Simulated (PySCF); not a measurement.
**C₄H₈GeN−: NMR shifts and electronic excitations**

Wanted: the NMR shifts and electronic excitations of C₄H₈GeN− (`CC#[C][GeH-][NH]C`), by calculation.

Programs: PySCF 2.14.0, with density-fitted response routines of our own. Each step states its level of theory. These are calculated values for one molecule in the gas phase, unless marked as measured. Atoms count from 0, in the outputs and in this text.

### Step 1. The molecule as given

14 atoms, charge -1, multiplicity 1; geometry from: GFN2-xTB, normal-mode sample at 300 K. It lies 0.40 eV above the xTB minimum.

Bonds of the start (Å): C0–C1 1.43, C1–C2 1.20, C2–Ge3 2.05, Ge3–N4 1.87, N4–C5 1.46, C0–H6 1.09, C0–H7 1.13, C0–H8 1.09, Ge3–H9 2.00, N4–H10 1.02, C5–H11 1.12, C5–H12 1.13, C5–H13 1.13.

### Step 2. Shielding tensors: PBE0/pcSseg-1

The job: settings as JSON, then the geometry in Å.

```
{"job": {"kind": "nmr", "xc": "PBE0", "basis": "pcSseg-1"}, "charge": -1, "multiplicity": 1}
C     -3.405800     0.209221     0.021356
C     -2.067908     0.051134    -0.467430
C     -0.988183    -0.156789    -0.943627
Ge     0.882706    -0.382761    -1.746598
N      1.544818     0.570073    -0.278468
C      2.922636     0.238350     0.060377
H     -4.097779    -0.118558    -0.753194
H     -3.614923    -0.438274     0.917946
H     -3.473600     1.284015     0.175351
H      1.597893    -2.032611    -0.882538
H      0.923653     0.385144     0.515389
H      3.267256     0.775318     0.985928
H      3.004066    -0.881513     0.148834
H      3.665103     0.538820    -0.730112
```

Method: GIAO PBE0/pcSseg-1 NMR shielding, non-relativistic, gas phase.

The program printed:

```text
coarse grid: 53032 points
cycle   1  E = -2288.0252174619  dE = -3.322e-01  |g| = 9.644e-01  |ddm| = 3.886e+00
cycle   2  E = -2287.9246017907  dE =  1.006e-01  |g| = 1.111e+00  |ddm| = 2.108e+00
cycle   3  E = -2288.1363454714  dE = -2.117e-01  |g| = 2.771e-01  |ddm| = 1.287e+00
cycle   4  E = -2288.1526775067  dE = -1.633e-02  |g| = 9.848e-02  |ddm| = 2.847e-01
cycle   5  E = -2288.1545157446  dE = -1.838e-03  |g| = 3.745e-02  |ddm| = 1.144e-01
cycle   6  E = -2288.1548529615  dE = -3.372e-04  |g| = 8.875e-03  |ddm| = 3.820e-02
cycle   7  E = -2288.1548706561  dE = -1.769e-05  |g| = 1.520e-03  |ddm| = 1.227e-02
cycle   8  E = -2288.1548712353  dE = -5.792e-07  |g| = 3.670e-04  |ddm| = 2.548e-03
final grid: 111840 points
cycle   9  E = -2288.1548895838  dE =  1.163e-08  |g| = 5.204e-04  |ddm| = 2.862e-03
cycle  10  E = -2288.1548894297  dE =  1.541e-07  |g| = 9.418e-04  |ddm| = 1.150e-03
cycle  11  E = -2288.1548896471  dE = -2.174e-07  |g| = 1.597e-04  |ddm| = 8.072e-04
cycle  12  E = -2288.1548896533  dE = -6.163e-09  |g| = 1.604e-05  |ddm| = 1.300e-04
cycle  13  E = -2288.1548896533  dE = -4.684e-11  |g| = 4.411e-06  |ddm| = 1.827e-05
converged SCF energy = -2288.1548896533

GIAO shielding tensors (ppm)
atom      isotropic    diamagn.    paramagn.     s11        s22        s33       span
  0 C      179.131     251.083     -71.952    167.160    179.511    190.723     23.563
  1 C       92.362     273.856    -181.494      6.406     14.691    255.989    249.584
  2 C       68.710     271.061    -202.351    -41.448    -19.888    267.466    308.914
  3 Ge    1332.433    2754.656   -1422.223    919.057   1496.475   1581.766    662.709
  4 N      206.274     325.952    -119.678    177.054    200.233    241.534     64.480
  5 C      136.716     242.503    -105.787     96.159    128.711    185.276     89.116
  6 H       29.589      27.454       2.135     24.311     28.621     35.836     11.525
  7 H       29.016      29.585      -0.568     24.020     27.622     35.406     11.386
  8 H       29.233      29.471      -0.239     23.245     28.677     35.776     12.531
  9 H       24.849      26.997      -2.148     21.865     22.412     30.270      8.406
 10 H       30.870      36.728      -5.859     20.212     33.585     38.812     18.600
 11 H       28.240      28.770      -0.530     23.300     25.807     35.611     12.310
 12 H       27.875      28.803      -0.928     25.283     26.520     31.823      6.539
 13 H       28.731      28.586       0.144     25.538     26.413     34.241      8.702
```

Run time: 34 s. Hardware: 1 thread, shared host.

The references, computed at this level on geometries of the same kind, shield at (ppm): ¹H TMS 31.72, ¹³C TMS 186.9, ¹⁵N NH3 267.7, ⁷³Ge GeMe4 1331. Their shielding less the atom's gives the shift. The references are single molecules in the gas phase, so shifts against H2O, NH3 or PH3 are not on the usual liquid scales. Each atom is listed at this fixed geometry, with no averaging over motion; a spectrum would average atoms that exchange fast.

| atoms | environment | σ (ppm) | δ (ppm) |
| --- | --- | --- | --- |
| C2 | alkyne carbon | 68.7 | 118.2 |
| C1 | alkyne carbon | 92.4 | 94.6 |
| C5 | methyl carbon bonded to N | 136.7 | 50.2 |
| C0 | propargylic methyl carbon | 179.1 | 7.8 |
| H9 |  | 24.85 | 6.87 |
| H12 | hydrogen on a methyl carbon bonded to N | 27.88 | 3.84 |
| H11 | hydrogen on a methyl carbon bonded to N | 28.24 | 3.48 |
| H13 | hydrogen on a methyl carbon bonded to N | 28.73 | 2.99 |
| H7 | hydrogen on a propargylic methyl carbon | 29.02 | 2.70 |
| H8 | hydrogen on a propargylic methyl carbon | 29.23 | 2.48 |
| H6 | hydrogen on a propargylic methyl carbon | 29.59 | 2.13 |
| H10 | hydrogen on a nitrogen bonded to C, Ge | 30.87 | 0.85 |
| Ge3 |  | 1332 | -1 |
| N4 | nitrogen bonded to C, Ge, H | 206.3 | 61.5 |

The run also stored atomic charges by several schemes (e):

| atoms | Mulliken | IAO | Hirshfeld | ESP fit |
| --- | --- | --- | --- | --- |
| C0 | -0.18 | -0.42 | -0.12 | -0.63 |
| C1 | -0.37 | -0.15 | -0.13 | 0.01 |
| C2 | -0.33 | -0.29 | -0.21 | -0.11 |
| Ge3 | 0.27 | 0.11 | -0.06 | -0.39 |
| N4 | -0.70 | -0.64 | -0.30 | -0.59 |
| C5 | -0.12 | -0.28 | -0.10 | 0.15 |

Mayer bond orders: C0–C1 1.10, C1–C2 2.82, C2–Ge3 0.76, Ge3–N4 0.80, N4–C5 1.03.

### Step 3. Excited states and response: PBE0/def2-SVPD

The job, as its differences from that of step 2:

```diff
@@ -1,2 +1,2 @@
-{"job": {"kind": "nmr", "xc": "PBE0", "basis": "pcSseg-1"}, "charge": -1, "multiplicity": 1}
+{"job": {"kind": "uv", "xc": "PBE0", "basis": "def2-SVPD", "nstates": 5, "ntriplets": 2}, "charge": -1, "multiplicity": 1}
 C     -3.405800     0.209221     0.021356
```

With the program's defaults for keys left out, this is: TDDFT PBE0/def2-SVPD, vertical, gas phase, core orbitals frozen in the response.

The program printed:

```text
coarse grid: 53032 points
cycle   1  E = -2287.8912304806  dE = -3.059e-01  |g| = 6.315e-01  |ddm| = 7.341e+00
cycle   2  E = -2287.7802061051  dE =  1.110e-01  |g| = 9.221e-01  |ddm| = 5.697e+00
cycle   3  E = -2287.9903261339  dE = -2.101e-01  |g| = 1.917e-01  |ddm| = 3.716e+00
cycle   4  E = -2287.9986423883  dE = -8.316e-03  |g| = 5.899e-02  |ddm| = 6.208e-01
cycle   5  E = -2287.9993050206  dE = -6.626e-04  |g| = 3.047e-02  |ddm| = 2.542e-01
cycle   6  E = -2287.9995354879  dE = -2.305e-04  |g| = 6.580e-03  |ddm| = 1.193e-01
cycle   7  E = -2287.9995477066  dE = -1.222e-05  |g| = 1.359e-03  |ddm| = 3.251e-02
cycle   8  E = -2287.9995481969  dE = -4.902e-07  |g| = 2.858e-04  |ddm| = 4.886e-03
final grid: 111840 points
cycle   9  E = -2287.9995627123  dE = -3.170e-08  |g| = 4.027e-04  |ddm| = 1.144e-02
cycle  10  E = -2287.9995626187  dE =  9.358e-08  |g| = 7.279e-04  |ddm| = 3.241e-03
cycle  11  E = -2287.9995627520  dE = -1.333e-07  |g| = 1.170e-04  |ddm| = 2.463e-03
cycle  12  E = -2287.9995627554  dE = -3.417e-09  |g| = 1.663e-05  |ddm| = 3.172e-04
cycle  13  E = -2287.9995627554  dE = -6.003e-11  |g| = 6.105e-06  |ddm| = 6.842e-05
converged SCF energy = -2287.9995627554

Static polarisability (au): isotropic 118.312, principal 97.867 104.466 152.604

Singlet excitations
state   eV       nm        f      main configurations
  1   3.5359    350.6   0.00462   H->L 0.98
  2   3.7819    327.8   0.05280   H->L+1 0.96
  3   4.4341    279.6   0.04512   H->L+3 0.90
  4   4.5020    275.4   0.07452   H->L+2 0.90
  5   4.7901    258.8   0.00077   H-1->L 0.91

Triplet excitations (Tamm-Dancoff, eV): 3.0090 3.5054
```

It took 49 s on 1 thread, shared host.

Frontier orbitals and where they lie:

| orbital | eV | atoms |
| --- | --- | --- |
| HOMO−3 | -3.23 | C2 38 %, C1 36 %, Ge3 8 % |
| HOMO−2 | -2.91 | C2 24 %, C1 24 %, Ge3 16 % |
| HOMO−1 | -1.79 | N4 53 %, Ge3 18 %, C5 9 % |
| HOMO | -0.53 | Ge3 48 %, H9 25 %, N4 10 % |
| LUMO | 3.67 | C0 43 %, H7 15 %, H6 14 % |
| LUMO+1 | 4.24 | Ge3 32 %, C5 20 %, H9 8 % |
| LUMO+2 | 4.75 | Ge3 22 %, C5 17 %, H11 13 % |

With each of the 5 states as a Gaussian band of 0.4 eV half-width at 1/e, the curve within the window shown has maxima at 278 nm (ε 4,900) L/(mol cm). Beyond the last state computed it falls off for lack of states. The curve at chosen wavelengths:

```
 nm  ε (L/mol/cm)
244           489
251          1249
258          2423
265          3712
272          4652
280          4924
287          4534
294          3887
301          3294
308          2908
315          2715
322          2612
329          2497
337          2276
344          1999
351          1675
358          1342
365          1033
372           767
379           552
386           387
394           250
401           168
408           111
415            72
422            46
```

Further results of this job:

| property | computed |
| --- | --- |
| polarisability (Å³) | 17.53 |
| HOMO–LUMO gap (eV) | 4.20 |
| −ε(HOMO) (eV) | 0.53 |

### Step 4. What came out

| quantity | value |
| --- | --- |
| ¹³C shifts against TMS (PBE0/pcSseg-1) | 118.2, 94.6, 50.2, 7.8 ppm |
| ¹H shifts against TMS (PBE0/pcSseg-1) | 6.87, 3.84, 3.48, 2.99, 2.70, 2.48, 2.13, 0.85 ppm |
| ⁷³Ge shifts against GeMe4 (PBE0/pcSseg-1) | -1 ppm |
| ¹⁵N shifts against NH3 (PBE0/pcSseg-1) | 61.5 ppm |
| lowest singlet (PBE0/def2-SVPD) | 3.54 eV (351 nm), f = 0.005 |
| brightest single state of those computed | state 4, 4.50 eV, f = 0.075 |
| lowest triplet | 3.01 eV |

In words: Shifts at one fixed geometry are not the observed spectrum, which averages over the motion. At PBE0/pcSseg-1: The largest span, 663 ppm, is at Ge3, where the paramagnetic term is -1422 ppm. The first singlet state (HOMO→LUMO 0.98) lies at 3.54 eV and is weak; of the 5 states computed, the strongest absorption comes from state 4 at 4.50 eV. The lowest triplet lies 0.53 eV below the lowest singlet (triplets in Tamm-Dancoff, singlets in full TDDFT). The lowest singlet lies above −ε(HOMO); no detachment energy was computed, so the anion's states may not be bound. Spin-orbit coupling is left out, which matters for shieldings and couplings at and beside the heavy atoms.
